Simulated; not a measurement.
# InAs: stackings, part 3 of 3

This session works out how other stackings of the layers compare in energy and gap, starting from InAs; the parent structure is relaxed first.

DFT r2SCAN, scalar-relativistic, plane waves, PAW. The cell was made up by rule, so the compound may not exist in this form.

**16. Summary of results**

The summary covers parts 1 to 3. Changes of volume or cell count from the first structure of part 1.

```
                                                               quantity                                                                       value
                                                           relaxed cell  a = 4.310 Å, b = 4.310 Å, c = 7.085 Å, α = 90.00°, β = 90.00°, γ = 120.00°
                                                   space group (0.01 Å)                                                            P6_3mc (No. 186)
                                                                 volume                                                               28.49 Å³/atom
formation energy (elements from runs with the same settings, not shown)                                                               -0.38 eV/atom
                                                     stacking ABC (kkk)                                                                     timeout
                                             stacking ABACBAC (khkkkkh)                                                                     timeout
                                           stacking ABACACAC (khkhhhhh)                                                                     timeout
                                           stacking ABCABABC (kkkkhhkk)                                                                     timeout
                                           stacking ABACBABC (khkkkhkk)                                                                     timeout
                                           stacking ABCBCACB (hkhhkhkk)                                                                     timeout
```

The cell grew by 3.6 % in volume on relaxing.

Timing: 8 timed runs behind this (inputs of 4 to 16 atoms; 6 unconverged or failed) lasted 35 s to 14 min of wall time each (median 9.3 min), on one thread of Intel Xeon at 2.5 GHz (Skylake/Cascade Lake). Among them: r2SCAN single point, 35 s; r2SCAN cell relaxation, 11 min. Launch command: `dft run input.yaml --threads 1 --pin off --max-ram 2560MiB --backend cpu --events-out ev --progress --plain --runs-dir out`. Each time covers all that its run computed. The hosts were shared with other jobs. The program was a development build.
